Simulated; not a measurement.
# Cs3Ba: one candidate structure, part 2 of 2

Aim: relax Cs3Ba from this start, TiAl3 (D0_22) type (I4/mmm, No. 139), and see where it ends.

DFT PBE, scalar-relativistic, plane waves, PAW. The steps go on from the part before.

**4. The relaxation**

Input file input.yaml:

```yaml
crystal:
  lattice:
    - [-3.4195834652, 3.4195834652, 7.5104197998]
    - [3.4195834652, -3.4195834652, 7.5104197998]
    - [3.4195834652, 3.4195834652, -7.5104197998]
  atoms:
    - { symbol: Cs, position: [0.5, 0.5, 0.0] }
    - { symbol: Cs, position: [0.25, 0.75, 0.5] }
    - { symbol: Cs, position: [0.75, 0.25, 0.5] }
    - { symbol: Ba, position: [0.0, 0.0, 0.0] }
basis:
  ecutwfc: 420
kpoints:
  mp_grid: { grid: [10, 10, 10] }
hamiltonian:
  xc: pbe
scf:
  occupations: { method: gaussian, width: 0.1 }
output:
  forces: true
  stress: true
  eigenvalues: true
relax:
  adjacent_minimum: "off"
  f_tol: 0.01
  max_steps: 80
  cell: { stress_tol: 0.05 }
```

Started as:

```sh
> dft run input.yaml --threads 1 --pin off --max-ram 2560MiB --backend cpu --events-out ev --progress --plain --runs-dir out
```

Standard output:

```text
Warning: RAYON_NUM_THREADS=1 ignored (pool sized by the plan → 1); use --threads N
[... 9 set-up lines as earlier in the session ...]
Crystal: 4 atoms, lattice volume = 351.294 Å³
Basis set: ecut = 420 eV, 6853 PW (Γ), exchange–correlation on 120×120×120 points (8 copies of the dense FFT grid, shifted against one another)
Bands: 23, of which v1, the nominal top of the filled ones, is band 19 counted from 1 (18 counted from 0)
[... 1 set-up line as earlier in the session ...]
Space group: I4/mmm (ITA 139), of the structure as read, at distance tolerance 7.1e-5 Å
k-points: 102 of 1000
[... 8 set-up lines as earlier in the session ...]
SCF iter   1: F=—  HF=-22961.183756 eV  |F-HF|=—  |Δ(HF+E_count)|=         —  Δρ=7.76e-4  dr2=4.89e-3  ethr=1.77e-3  ⟨swp⟩=8.7  Hψ=12798  notcnv=0
preconditioner: auto → Kerker (q_TF=auto, 1.875 Å⁻¹)  [metal: Δε(μ)=0.001 eV  Ē_g=1.185 eV  σ=0.100 eV  W_gap=0.01  n_scr=36 (ndim 8)  ℏωp=4.4 eV  f_vac=0.000  D(μ)=6.99/eV (n_scr^D=36)]
SCF iter   2: F=—  HF=-22961.185722 eV  |F-HF|=—  |Δ(HF+E_count)|=   1.97e-3  Δρ=4.85e-4  dr2=2.84e-3  ethr=1.32e-5  ⟨swp⟩=2.6  Hψ=5209  notcnv=0
SCF iter   3: F=—  HF=-22961.185713 eV  |F-HF|=—  |Δ(HF+E_count)|=   9.40e-6  Δρ=1.64e-4  dr2=3.17e-4  ethr=7.67e-6  ⟨swp⟩=2.1  Hψ=2898  notcnv=0
SCF iter   4: F=—  HF=-22961.185708 eV  |F-HF|=—  |Δ(HF+E_count)|=   4.75e-6  Δρ=8.47e-5  dr2=8.38e-5  ethr=8.57e-7  ⟨swp⟩=2.0  Hψ=2694  notcnv=0
SCF iter   5: F=—  HF=-22961.185742 eV  |F-HF|=—  |Δ(HF+E_count)|=   3.40e-5  Δρ=2.00e-5  dr2=4.66e-6  ethr=2.26e-7  ⟨swp⟩=2.5  Hψ=4085  notcnv=0
SCF iter   6: F=—  HF=-22961.185742 eV  |F-HF|=—  |Δ(HF+E_count)|=   2.66e-7  Δρ=8.17e-6  dr2=8.40e-7  ethr=1.26e-8  ⟨swp⟩=2.1  Hψ=3770  notcnv=0
SCF iter   7: F=-22961.185742 eV  HF=-22961.185742 eV  |F-HF|=2.04e-8  |Δ(HF+E_count)|=   5.32e-8  Δρ=2.27e-6  dr2=5.59e-8  ethr=2.70e-10  ⟨swp⟩=7.4  Hψ=15410  notcnv=0
SCF 1 converged in 7 iterations: F = -22961.185742 eV  dr2 = 5.59e-8
relax step   1: F+E_penalty+E_count = -22961.18574195 eV  Δ(F+E_penalty+E_count) = +0.000e0 eV  max|allowed force component| = 1.952e-18 eV/Å  Δτ_max = 0.0000 Å  P = +0.374 GPa  Ω = 351.294 Å³  (7 SCF iters, dr2 threshold 1.00e-7 eV, accepted)
Crystal: 4 atoms, lattice volume = 356.350 Å³
Basis set: ecut = 420 eV, 6957 PW (Γ), exchange–correlation on 120×120×120 points (8 copies of the dense FFT grid, shifted against one another)
[... 2 set-up lines as earlier in the session ...]
iter 1 solved again at ethr=1.35e-6 eV; its pass at ethr=3.10e-3 eV (dr2=5.01e-4 eV) is discarded
SCF iter   1: F=—  HF=-22961.197123 eV  |F-HF|=—  |Δ(HF+E_count)|=         —  Δρ=1.19e-4  dr2=2.86e-4  ethr=1.35e-6  ⟨swp⟩=3.0  Hψ=15397  notcnv=0
preconditioner: auto → Kerker (q_TF=auto, 1.870 Å⁻¹)  [metal: Δε(μ)=0.006 eV  Ē_g=1.196 eV  σ=0.100 eV  W_gap=0.03  n_scr=36 (ndim 8)  ℏωp=4.4 eV  f_vac=0.000  D(μ)=6.93/eV (n_scr^D=36)]
SCF iter   2: F=—  HF=-22961.197137 eV  |F-HF|=—  |Δ(HF+E_count)|=   1.45e-5  Δρ=7.85e-5  dr2=1.44e-4  ethr=7.74e-7  ⟨swp⟩=1.1  Hψ=2360  notcnv=0
SCF iter   3: F=—  HF=-22961.197105 eV  |F-HF|=—  |Δ(HF+E_count)|=   3.21e-5  Δρ=2.01e-5  dr2=4.23e-6  ethr=3.89e-7  ⟨swp⟩=2.0  Hψ=2695  notcnv=0
SCF iter   4: F=-22961.197106 eV  HF=-22961.197106 eV  |F-HF|=4.29e-8  |Δ(HF+E_count)|=   5.36e-7  Δρ=5.48e-6  dr2=3.33e-7  ethr=1.08e-9  ⟨swp⟩=6.3  Hψ=14441  notcnv=0
SCF 2 converged in 4 iterations: F = -22961.197106 eV  dr2 = 3.33e-7
relax step   2: F+E_penalty+E_count = -22961.19710580 eV  Δ(F+E_penalty+E_count) = -1.136e-2 eV  max|allowed force component| = 1.952e-18 eV/Å  Δτ_max = 0.0000 Å  P = +0.320 GPa  Ω = 356.350 Å³  energy of the carried Pulay correction = -1.597e-5 eV  (4 SCF iters, dr2 threshold 4.00e-7 eV, accepted)
Crystal: 4 atoms, lattice volume = 390.109 Å³
Basis set: ecut = 420 eV, 7549 PW (Γ), exchange–correlation on 120×120×120 points (8 copies of the dense FFT grid, shifted against one another)
iter 1 solved again at ethr=2.45e-5 eV; its pass at ethr=3.10e-3 eV (dr2=9.05e-3 eV) is discarded
SCF iter   1: F=—  HF=-22961.235658 eV  |F-HF|=—  |Δ(HF+E_count)|=         —  Δρ=6.49e-4  dr2=9.33e-3  ethr=2.45e-5  ⟨swp⟩=3.0  Hψ=16651  notcnv=0
preconditioner: auto → Kerker (q_TF=auto, 1.842 Å⁻¹)  [metal: Δε(μ)=0.004 eV  Ē_g=1.176 eV  σ=0.100 eV  W_gap=0.02  n_scr=36 (ndim 8)  ℏωp=4.2 eV  f_vac=0.000  D(μ)=6.98/eV (n_scr^D=36)]
SCF iter   2: F=—  HF=-22961.234789 eV  |F-HF|=—  |Δ(HF+E_count)|=   8.69e-4  Δρ=4.26e-4  dr2=4.76e-3  ethr=2.45e-5  ⟨swp⟩=1.2  Hψ=2376  notcnv=0
SCF iter   3: F=—  HF=-22961.233751 eV  |F-HF|=—  |Δ(HF+E_count)|=   1.04e-3  Δρ=1.04e-4  dr2=1.61e-4  ethr=1.29e-5  ⟨swp⟩=2.1  Hψ=3149  notcnv=0
SCF iter   4: F=—  HF=-22961.233798 eV  |F-HF|=—  |Δ(HF+E_count)|=   4.70e-5  Δρ=3.44e-5  dr2=1.27e-5  ethr=4.35e-7  ⟨swp⟩=2.8  Hψ=3918  notcnv=0
SCF iter   5: F=—  HF=-22961.233801 eV  |F-HF|=—  |Δ(HF+E_count)|=   3.03e-6  Δρ=9.38e-6  dr2=1.00e-6  ethr=3.45e-8  ⟨swp⟩=2.2  Hψ=3597  notcnv=0
SCF iter   6: F=-22961.233802 eV  HF=-22961.233802 eV  |F-HF|=1.97e-8  |Δ(HF+E_count)|=   3.44e-7  Δρ=2.59e-6  dr2=8.43e-8  ethr=8.39e-10  ⟨swp⟩=10.7  Hψ=14498  notcnv=0
SCF 3 converged in 6 iterations: F = -22961.233802 eV  dr2 = 8.43e-8
relax step   3: F+E_penalty+E_count = -22961.23380165 eV  Δ(F+E_penalty+E_count) = -3.670e-2 eV  max|allowed force component| = 4.337e-19 eV/Å  Δτ_max = 0.0000 Å  P = +0.025 GPa  Ω = 390.109 Å³  energy of the carried Pulay correction = -1.170e-4 eV  (6 SCF iters, dr2 threshold 3.10e-7 eV, accepted)
Crystal: 4 atoms, lattice volume = 394.066 Å³
Basis set: ecut = 420 eV, 7645 PW (Γ), exchange–correlation on 120×120×120 points (8 copies of the dense FFT grid, shifted against one another)
iter 1 solved again at ethr=8.91e-7 eV; its pass at ethr=3.10e-3 eV (dr2=3.30e-4 eV) is discarded
SCF iter   1: F=—  HF=-22961.234371 eV  |F-HF|=—  |Δ(HF+E_count)|=         —  Δρ=6.73e-5  dr2=9.52e-5  ethr=8.91e-7  ⟨swp⟩=3.0  Hψ=15791  notcnv=0
preconditioner: auto → Kerker (q_TF=auto, 1.839 Å⁻¹)  [metal: Δε(μ)=0.001 eV  Ē_g=1.166 eV  σ=0.100 eV  W_gap=0.01  n_scr=36 (ndim 8)  ℏωp=4.2 eV  f_vac=0.000  D(μ)=7.03/eV (n_scr^D=36)]
SCF iter   2: F=—  HF=-22961.234366 eV  |F-HF|=—  |Δ(HF+E_count)|=   5.24e-6  Δρ=4.43e-5  dr2=4.94e-5  ethr=2.57e-7  ⟨swp⟩=1.4  Hψ=2459  notcnv=0
SCF iter   3: F=—  HF=-22961.234359 eV  |F-HF|=—  |Δ(HF+E_count)|=   6.90e-6  Δρ=1.11e-5  dr2=1.49e-6  ethr=1.34e-7  ⟨swp⟩=2.1  Hψ=3158  notcnv=0
SCF iter   4: F=—  HF=-22961.234401 eV  |F-HF|=—  |Δ(HF+E_count)|=   4.26e-5  Δρ=3.37e-6  dr2=1.43e-7  ethr=4.03e-9  ⟨swp⟩=2.8  Hψ=4383  notcnv=0
SCF iter   5: F=—  HF=-22961.234401 eV  |F-HF|=—  |Δ(HF+E_count)|=   2.84e-8  Δρ=9.67e-7  dr2=1.01e-8  ethr=3.87e-10  ⟨swp⟩=2.0  Hψ=3375  notcnv=0
SCF iter   6: F=—  HF=-22961.234401 eV  |F-HF|=—  |Δ(HF+E_count)|=   3.37e-9  Δρ=2.70e-7  dr2=9.13e-10  ethr=2.74e-11  ⟨swp⟩=2.4  Hψ=4272  notcnv=0
SCF iter   7: F=—  HF=-22961.234401 eV  |F-HF|=—  |Δ(HF+E_count)|=  4.51e-10  Δρ=9.42e-8  dr2=1.18e-10  ethr=2.47e-12  ⟨swp⟩=2.0  Hψ=3017  notcnv=0
SCF iter   8: F=-22961.234401 eV  HF=-22961.234401 eV  |F-HF|=3.64e-12  |Δ(HF+E_count)|=  5.82e-11  Δρ=2.90e-8  dr2=1.27e-11  ethr=1.00e-12  ⟨swp⟩=6.8  Hψ=11439  notcnv=0
SCF 4 converged in 8 iterations: F = -22961.234401 eV  dr2 = 1.27e-11
relax step   4: F+E_penalty+E_count = -22961.23440142 eV  Δ(F+E_penalty+E_count) = -5.998e-4 eV  max|allowed force component| = 7.198e-30 eV/Å  Δτ_max = 0.0000 Å  P = -0.003 GPa  Ω = 394.066 Å³  energy of the carried Pulay correction = -1.282e-4 eV  (8 SCF iters, accepted)
Crystal: 4 atoms, lattice volume = 395.243 Å³
Basis set: ecut = 420 eV, 7713 PW (Γ), exchange–correlation on 120×120×120 points (8 copies of the dense FFT grid, shifted against one another)
iter 1 solved again at ethr=3.18e-7 eV; its pass at ethr=3.10e-3 eV (dr2=1.18e-4 eV) is discarded
SCF iter   1: F=—  HF=-22961.234561 eV  |F-HF|=—  |Δ(HF+E_count)|=         —  Δρ=2.43e-5  dr2=1.24e-5  ethr=3.18e-7  ⟨swp⟩=3.0  Hψ=15781  notcnv=0
preconditioner: auto → Kerker (q_TF=auto, 1.838 Å⁻¹)  [metal: Δε(μ)=0.005 eV  Ē_g=1.164 eV  σ=0.100 eV  W_gap=0.03  n_scr=36 (ndim 8)  ℏωp=4.2 eV  f_vac=0.000  D(μ)=7.04/eV (n_scr^D=36)]
SCF iter   2: F=—  HF=-22961.234562 eV  |F-HF|=—  |Δ(HF+E_count)|=   8.94e-7  Δρ=1.61e-5  dr2=6.52e-6  ethr=3.35e-8  ⟨swp⟩=1.6  Hψ=2480  notcnv=0
SCF iter   3: F=—  HF=-22961.234562 eV  |F-HF|=—  |Δ(HF+E_count)|=   7.51e-8  Δρ=4.30e-6  dr2=1.56e-7  ethr=1.76e-8  ⟨swp⟩=2.0  Hψ=2994  notcnv=0
SCF iter   4: F=—  HF=-22961.234604 eV  |F-HF|=—  |Δ(HF+E_count)|=   4.14e-5  Δρ=1.32e-6  dr2=2.08e-8  ethr=4.23e-10  ⟨swp⟩=2.8  Hψ=4618  notcnv=0
SCF iter   5: F=—  HF=-22961.234604 eV  |F-HF|=—  |Δ(HF+E_count)|=   4.98e-9  Δρ=3.82e-7  dr2=1.17e-9  ethr=5.62e-11  ⟨swp⟩=2.1  Hψ=3642  notcnv=0
SCF iter   6: F=—  HF=-22961.234604 eV  |F-HF|=—  |Δ(HF+E_count)|=  4.47e-10  Δρ=1.03e-7  dr2=1.18e-10  ethr=3.16e-12  ⟨swp⟩=2.6  Hψ=4449  notcnv=0
SCF iter   7: F=-22961.234604 eV  HF=-22961.234604 eV  |F-HF|=3.64e-12  |Δ(HF+E_count)|=  5.09e-11  Δρ=3.18e-8  dr2=1.11e-11  ethr=1.00e-12  ⟨swp⟩=6.5  Hψ=10855  notcnv=0
SCF 5 converged in 7 iterations: F = -22961.234604 eV  dr2 = 1.11e-11
relax step   5: F+E_penalty+E_count = -22961.23460362 eV  Δ(F+E_penalty+E_count) = -2.022e-4 eV  max|allowed force component| = 9.758e-19 eV/Å  Δτ_max = 0.0000 Å  P = -0.011 GPa  Ω = 395.243 Å³  energy of the carried Pulay correction = -1.315e-4 eV  (7 SCF iters, accepted)
Crystal: 4 atoms, lattice volume = 396.575 Å³
Basis set: ecut = 420 eV, 7729 PW (Γ), exchange–correlation on 120×120×120 points (8 copies of the dense FFT grid, shifted against one another)
iter 1 solved again at ethr=2.06e-7 eV; its pass at ethr=3.10e-3 eV (dr2=7.63e-5 eV) is discarded
SCF iter   1: F=—  HF=-22961.235012 eV  |F-HF|=—  |Δ(HF+E_count)|=         —  Δρ=4.59e-5  dr2=3.79e-5  ethr=2.06e-7  ⟨swp⟩=4.2  Hψ=18091  notcnv=0
preconditioner: auto → Kerker (q_TF=auto, 1.837 Å⁻¹)  [metal: Δε(μ)=0.002 eV  Ē_g=1.165 eV  σ=0.100 eV  W_gap=0.01  n_scr=36 (ndim 8)  ℏωp=4.2 eV  f_vac=0.000  D(μ)=7.07/eV (n_scr^D=36)]
SCF iter   2: F=—  HF=-22961.235018 eV  |F-HF|=—  |Δ(HF+E_count)|=   5.92e-6  Δρ=3.12e-5  dr2=1.99e-5  ethr=1.02e-7  ⟨swp⟩=1.1  Hψ=2375  notcnv=0
SCF iter   3: F=—  HF=-22961.235022 eV  |F-HF|=—  |Δ(HF+E_count)|=   3.84e-6  Δρ=8.81e-6  dr2=1.29e-6  ethr=5.38e-8  ⟨swp⟩=2.1  Hψ=3242  notcnv=0
SCF iter   4: F=—  HF=-22961.235063 eV  |F-HF|=—  |Δ(HF+E_count)|=   4.13e-5  Δρ=1.88e-6  dr2=3.66e-8  ethr=3.48e-9  ⟨swp⟩=2.3  Hψ=4185  notcnv=0
SCF iter   5: F=—  HF=-22961.235063 eV  |F-HF|=—  |Δ(HF+E_count)|=   1.57e-8  Δρ=5.45e-7  dr2=3.05e-9  ethr=9.89e-11  ⟨swp⟩=2.5  Hψ=4309  notcnv=0
SCF iter   6: F=—  HF=-22961.235063 eV  |F-HF|=—  |Δ(HF+E_count)|=   1.32e-9  Δρ=1.63e-7  dr2=3.40e-10  ethr=8.26e-12  ⟨swp⟩=2.3  Hψ=4243  notcnv=0
SCF iter   7: F=—  HF=-22961.235063 eV  |F-HF|=—  |Δ(HF+E_count)|=  1.24e-10  Δρ=5.21e-8  dr2=4.07e-11  ethr=1.00e-12  ⟨swp⟩=7.1  Hψ=11992  notcnv=0
SCF iter   8: F=-22961.235063 eV  HF=-22961.235063 eV  |F-HF|=0.00e0  |Δ(HF+E_count)|=  1.09e-11  Δρ=1.42e-8  dr2=3.42e-12  ethr=1.00e-12  ⟨swp⟩=6.0  Hψ=8637  notcnv=0
SCF 6 converged in 8 iterations: F = -22961.235063 eV  dr2 = 3.42e-12
relax step   6: F+E_penalty+E_count = -22961.23506295 eV  Δ(F+E_penalty+E_count) = -4.593e-4 eV  max|allowed force component| = 1.084e-18 eV/Å  Δτ_max = 0.0000 Å  P = -0.020 GPa  Ω = 396.575 Å³  energy of the carried Pulay correction = -1.351e-4 eV  (8 SCF iters, accepted)
Basis set: ecut = 420 eV, 7729 PW (Γ), exchange–correlation on 128×128×128 points (8 copies of the dense FFT grid, shifted against one another)
[... 1 set-up line as earlier in the session ...]
iter 1 solved again at ethr=6.74e-7 eV; its pass at ethr=3.10e-3 eV (dr2=2.49e-4 eV) is discarded
SCF iter   1: F=—  HF=-22961.235253 eV  |F-HF|=—  |Δ(HF+E_count)|=         —  Δρ=1.44e-5  dr2=8.21e-8  ethr=6.74e-7  ⟨swp⟩=5.0  Hψ=21271  notcnv=0
eigensolver tolerance schedule: the retry pair's looser diagonalisation over-reported the residual by 3038.00 of it (diagonalisation noise at 1.95 of the residual, at the tolerance the schedule requests for it); recorded, not acted on — ethr = c·dr2/N_el stays at c = 1.0e-1
SCF iter   2: F=—  HF=-22961.235306 eV  |F-HF|=—  |Δ(HF+E_count)|=   5.29e-5  Δρ=7.75e-6  dr2=2.40e-8  ethr=2.22e-10  ⟨swp⟩=3.8  Hψ=6041  notcnv=0
SCF iter   3: F=—  HF=-22961.235307 eV  |F-HF|=—  |Δ(HF+E_count)|=   6.78e-7  Δρ=3.31e-7  dr2=2.02e-10  ethr=6.48e-11  ⟨swp⟩=2.0  Hψ=4305  notcnv=0
SCF iter   4: F=—  HF=-22961.235307 eV  |F-HF|=—  |Δ(HF+E_count)|=  4.18e-10  Δρ=1.31e-7  dr2=4.72e-11  ethr=1.00e-12  ⟨swp⟩=6.4  Hψ=10758  notcnv=0
SCF iter   5: F=-22961.235307 eV  HF=-22961.235307 eV  |F-HF|=7.28e-12  |Δ(HF+E_count)|=  5.82e-11  Δρ=3.27e-8  dr2=9.02e-12  ethr=1.00e-12  ⟨swp⟩=5.0  Hψ=8774  notcnv=0
SCF 7 converged in 5 iterations: F = -22961.235307 eV  dr2 = 9.02e-12
relax step   7: F+E_penalty+E_count = -22961.23530664 eV  Δ(F+E_penalty+E_count) = -2.437e-4 eV  max|allowed force component| = 6.505e-19 eV/Å  Δτ_max = 0.0000 Å  P = -0.019 GPa  Ω = 396.575 Å³  stress off target by 3.72e-2 GPa  SCF on the basis re-selected at this cell (its energy is not comparable with the rows above)  (5 SCF iters)
basis re-selected at this cell: Δ(F+E_penalty+E_count) = -2.437e-4 eV, ΔP = +0.001 GPa vs the last step (what re-selecting the basis moved, of the pressure what is left beyond the Pulay correction that the steps carried, after the strain that the cell walked since its last selection, with what the two solves' SCF thresholds leave and, on support functions, any second-order correction that the steps lacked; it is no measure of the basis error at this ecutwfc). The dense FFT grid was sized anew with the basis: this SCF ran on 64×64×64 points, the steps before it on 60×60×60, so part of this shift can come from that change (see relax.cell in the input reference). This SCF's stress stands 3.72e-2 GPa from its target on what of the cell is left free (relax.cell.stress_tol is 5.00e-2 GPa) and its largest allowed force component is 6.51e-19 eV/Å (relax.f_tol is 1.00e-2 eV/Å): within both
SCF converged after 5 iterations
Free energy (F): -22961.235307 eV
Harris-Foulkes:  -22961.235307 eV  (|F-HF|=7.28e-12)
Internal energy: -22961.199974 eV  (E = F + TS)
E sigma→0 (E₀):  -22961.217641 eV
Entropy (-TS):   -0.035332 eV (-8.833 meV/atom)
Fermi energy:    2.881074 eV
--- Per-component energies (eV) ---
  E_band       = -375.896649
  E_kinetic    = 587.047074
  E_local      = -1586.157511  (includes V_loc(G=0)·N_el)
  E_nonlocal   = 147.605282
  E_hartree    = 539.817037
  E_xc         = -684.154048
  E_vxc        = -505.842127  (∫ρ·V_xc dr)
  E_paw        = -20426.027815  (= ΣΔE_a)
  E_vpaw       = -98.183436  (= ΣTr[D̂ρ^β])
  E_aug_tail   = -0.000006  (compensation charges beyond the density's cutoff)
  E_ewald      = -1539.329988
  E_smearing   = -0.035332  (= −TS)
  E_closure    = 0.000000  (closes the sum)
  Σ components = -22961.235307   (vs F -22961.235307, Δ=0.00e0)
--- Forces (eV/Å), atoms counted from 1 ---
  atom   1  Cs     0.00000000     0.00000000    -0.00000000
  atom   2  Cs     0.00000000    -0.00000000     0.00000000
  atom   3  Cs     0.00000000     0.00000000     0.00000000
  atom   4  Ba    -0.00000000     0.00000000     0.00000000
  max |Σ_I F_I| component: 8.67e-19 eV/Å
--- Stress (GPa, compression-positive) ---
       -0.009389       0.000000       0.000000
        0.000000      -0.009389      -0.000000
        0.000000      -0.000000      -0.037174
  P = ⅓ Tr σ = -0.0187 GPa (-0.187 kbar)
--- Band table (eV; the first three rows and the last of 102) ---
  k-point 0: bands = ["-27.2776", "-20.6589", "-20.6478", "-20.6146", "-12.3874", "-12.3864", "-12.3864", "-7.5464", "-7.5464", "-7.5396", "-7.4481", "-7.4481", "-7.4426", "-7.4003", "-7.4003", "-7.3943", "0.9025", "2.7984", "3.1265", "3.4532", "3.5084", "3.6159", "3.6159"]
  k-point 1: bands = ["-27.2776", "-20.6583", "-20.6483", "-20.6146", "-12.3874", "-12.3865", "-12.3864", "-7.5566", "-7.5337", "-7.5280", "-7.4603", "-7.4547", "-7.4339", "-7.4085", "-7.3972", "-7.3960", "0.9828", "2.8693", "3.1609", "3.4763", "3.5026", "3.5081", "3.6574"]
  k-point 2: bands = ["-27.2776", "-20.6569", "-20.6496", "-20.6148", "-12.3874", "-12.3867", "-12.3865", "-7.5690", "-7.5110", "-7.5003", "-7.4798", "-7.4764", "-7.4253", "-7.4212", "-7.4014", "-7.3909", "1.2136", "3.0580", "3.2437", "3.2486", "3.2560", "3.5238", "3.5373"]
  k-point 101: bands = ["-27.2776", "-20.6583", "-20.6479", "-20.6152", "-12.3872", "-12.3864", "-12.3864", "-7.5577", "-7.5577", "-7.4759", "-7.4641", "-7.4407", "-7.4229", "-7.4229", "-7.4133", "-7.4133", "1.5643", "1.9548", "2.8043", "2.9268", "3.3993", "3.3993", "3.6151"]
--- Relaxed structure (6 steps of the walk, 6 accepted, 1 SCFs on fresh bases) ---
  F+E_penalty+E_count = -22961.23530664 eV   max|allowed force component| = 6.505e-19 eV/Å   (the final SCF, on the basis selected at the relaxed cell)
  cell:  # Å, volume = 396.5749 Å³
    - [-3.6099803226407046, 3.6099803226407046, 7.607738287200592]
    - [3.6099803226407046, -3.6099803226407046, 7.607738287200592]
    - [3.6099803226407046, 3.6099803226407046, -7.607738287200592]
  atoms:
    - { symbol: Cs, position: [0.5, 0.5, 9.065181912292703e-35] }
    - { symbol: Cs, position: [0.25000000000000006, 0.75, 0.5] }
    - { symbol: Cs, position: [0.75, 0.25000000000000006, 0.5] }
    - { symbol: Ba, position: [-1.9256720526047732e-35, 6.914297210721266e-35, 5.465683282271116e-35] }
```

Run time: 16 min. Hardware: 1 thread of Arm Neoverse N1, shared host; peak memory 1.1 GiB.

Step by step:

```
step  energy from step 1 (eV/cell)  largest force component (eV/Å)  pressure (GPa)  volume (Å³)
   1                        0.0000                          0.0000            0.37       351.29
   2                       -0.0114                          0.0000            0.32       356.35
   3                       -0.0481                          0.0000            0.02       390.11
   4                       -0.0487                          0.0000            0.00       394.07
   5                       -0.0489                          0.0000           -0.01       395.24
   6                       -0.0493                          0.0000           -0.02       396.57
   7                       -0.0496                          0.0000           -0.02       396.57
```

Step 1 is the start. Step 7 repeats the geometry before it on a plane-wave basis chosen anew for that cell, so its energy need not be comparable with the rows above.

Lengths and angles in the start's conventional setting:

|  | before | after | change |
| --- | --- | --- | --- |
| a (Å) | 6.839 | 7.220 | +5.6 % |
| b (Å) | 6.839 | 7.220 | +5.6 % |
| c (Å) | 15.021 | 15.215 | +1.3 % |
| volume (Å³/atom) | 87.82 | 99.14 | +12.9 % |
| shortest distance (Å) | 4.836 | 5.105 | +5.6 % |
| space group (0.01 Å) | I4/mmm | I4/mmm | same |

Forces and stress were held to the start's 16 operations: a distortion of lower symmetry was not tested.

**5. Second relaxation**

Edit input.yaml of step 4 so:

```diff
@@ -2,5 +2,5 @@
   lattice:
-    - [-3.4195834652, 3.4195834652, 7.5104197998]
-    - [3.4195834652, -3.4195834652, 7.5104197998]
-    - [3.4195834652, 3.4195834652, -7.5104197998]
+    - [-3.6099803226, 3.6099803226, 7.6077382872]
+    - [3.6099803226, -3.6099803226, 7.6077382872]
+    - [3.6099803226, 3.6099803226, -7.6077382872]
   atoms:
```

Started as:

```sh
> dft run input.yaml --threads 1 --pin off --max-ram 2560MiB --backend cpu --events-out ev --progress --plain --runs-dir out
```

Standard output, cut to the lines that bear on the results:

```text
Warning: RAYON_NUM_THREADS=1 ignored (pool sized by the plan → 1); use --threads N
[...]
[... 4 set-up lines as earlier in the session ...]
[...]
Crystal: 4 atoms, lattice volume = 396.575 Å³
[...]
  F+E_penalty+E_count = -22961.23530664 eV   max|allowed force component| = 7.100e-30 eV/Å   (the final SCF, on the basis selected at the relaxed cell)
  cell:  # Å, volume = 396.5749 Å³
    - [-3.6099803226, 3.6099803226, 7.6077382872]
    - [3.6099803226, -3.6099803226, 7.6077382872]
    - [3.6099803226, 3.6099803226, -7.6077382872]
  atoms:
    - { symbol: Cs, position: [0.5, 0.5, 0.0] }
    - { symbol: Cs, position: [0.25000000000000006, 0.75, 0.5] }
    - { symbol: Cs, position: [0.75, 0.25000000000000006, 0.5] }
    - { symbol: Ba, position: [0.0, 0.0, 0.0] }
```

It took 5 min on 1 thread of Arm Neoverse N1, shared host; peak memory 1.1 GiB.

Step by step:

```
step  E - E(step 1) (eV/cell)  largest force component (eV/Å)  pressure (GPa)  volume (Å³)
   1                   0.0000                          0.0000           -0.02       396.57
   2                   0.0000                          0.0000           -0.02       396.57
```

Step 1 is the start. Step 2 repeats the geometry before it on a plane-wave basis chosen anew for that cell, so its energy need not be comparable with the rows above.

Lengths and angles in the start's conventional setting:

|  | before | after | change |
| --- | --- | --- | --- |
| a (Å) | 7.220 | 7.220 | 0.0 % |
| b (Å) | 7.220 | 7.220 | 0.0 % |
| c (Å) | 15.215 | 15.215 | 0.0 % |
| volume (Å³/atom) | 99.14 | 99.14 | 0.0 % |
| shortest distance (Å) | 5.105 | 5.105 | 0.0 % |
| space group (0.01 Å) | I4/mmm | I4/mmm | same |

Forces and stress were held to the start's 16 operations: a distortion of lower symmetry was not tested.

**6. Results**

The summary covers parts 1 to 2. Changes of volume or cell count from the first structure of part 1.

Formation energies count from the elements, computed with the same settings in runs not shown here.

| quantity | value |
| --- | --- |
| cell (conventional) | a = 7.220 Å, b = 7.220 Å, c = 15.215 Å, α = 90.00°, β = 90.00°, γ = 90.00° |
| space group | I4/mmm (No. 139) |
| volume | 99.14 Å³/atom |
| gap on the mesh | none (metal) |
| formation energy from the elements | +0.153 eV/atom |

**Reading.** The space group stayed I4/mmm, and from the first guess the volume went from 43.69 to 99.14 Å³/atom. The formation energy of +0.15 eV/atom is positive, so the elements lie lower than this structure; another structure of the compound can lie lower.
